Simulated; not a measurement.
# MnO2: the cost of one run

Program: an electronic-structure code. Level of theory: reference: DFT r2SCAN, plane waves, PAW, scalar-relativistic, collinear spin. These are calculated values, not measurements.

## 1. Starting point

Symmetry: P4_2/mnm, No. 136, tetragonal system. The conventional cell has a = 4.433 Å, b = 4.433 Å, c = 2.914 Å, α = 90.00°, β = 90.00°, γ = 90.00°. Mn (site symmetry mmm) has 6 O at 1.91 Å as nearest neighbours. O (site symmetry m2m) is surrounded by 3 Mn at 1.91 Å.

Structure file:

```cif
data_structure
_symmetry_space_group_name_H-M 'P 1'
_symmetry_Int_Tables_number 1
_cell_length_a 4.4335
_cell_length_b 4.4335
_cell_length_c 2.9144
_cell_angle_alpha 90.000
_cell_angle_beta 90.000
_cell_angle_gamma 90.000
_cell_volume 57.28
loop_
_atom_site_label
_atom_site_type_symbol
_atom_site_fract_x
_atom_site_fract_y
_atom_site_fract_z
_atom_site_occupancy
Mn1 Mn 0.00000 0.00000 0.00000 1
Mn2 Mn 0.50000 0.50000 0.50000 1
O1 O 0.30400 0.30400 0.00000 1
O2 O 0.69600 0.69600 0.00000 1
O3 O 0.80400 0.19600 0.50000 1
O4 O 0.19600 0.80400 0.50000 1
```

## 2. Baseline

Contents of input.yaml:

```yaml
crystal:
  lattice:
    - [4.43347617, 0.0, 0.0]
    - [0.0, 4.43347617, 0.0]
    - [0.0, 0.0, 2.914353]
  atoms:
    - { symbol: Mn, position: [0.0, 0.0, 0.0], spin: 2.5 }
    - { symbol: Mn, position: [0.5, 0.5, 0.5], spin: -2.5 }
    - { symbol: O, position: [0.304, 0.304, 0.0] }
    - { symbol: O, position: [0.696, 0.696, 0.0] }
    - { symbol: O, position: [0.804, 0.196, 0.5] }
    - { symbol: O, position: [0.196, 0.804, 0.5] }
kpoints:
  mp_grid: { grid: [4, 4, 6], shift: [0, 0, 0] }
magnetization:
  spin_polarized: true
scf:
  occupations: { method: fermi_dirac }
hamiltonian:
  pseudopotentials: { kind: paw }
  xc: r2scan
basis:
  ecutwfc: 500
output:
  forces: true
  stress: true
  eigenvalues: true
  write_density: true
  write_potential: true
  elf: true
  volumetric_format: npy
```

Run with:

```
> dft run input.yaml --threads 1 --pin off --max-ram 2560MiB --backend cpu --events-out ev --progress --plain --runs-dir out
```

Q: Estimate wall time and peak memory on 1 thread of Arm Neoverse V1, shared host.

About 37 s, with a peak of 0.56 GiB.
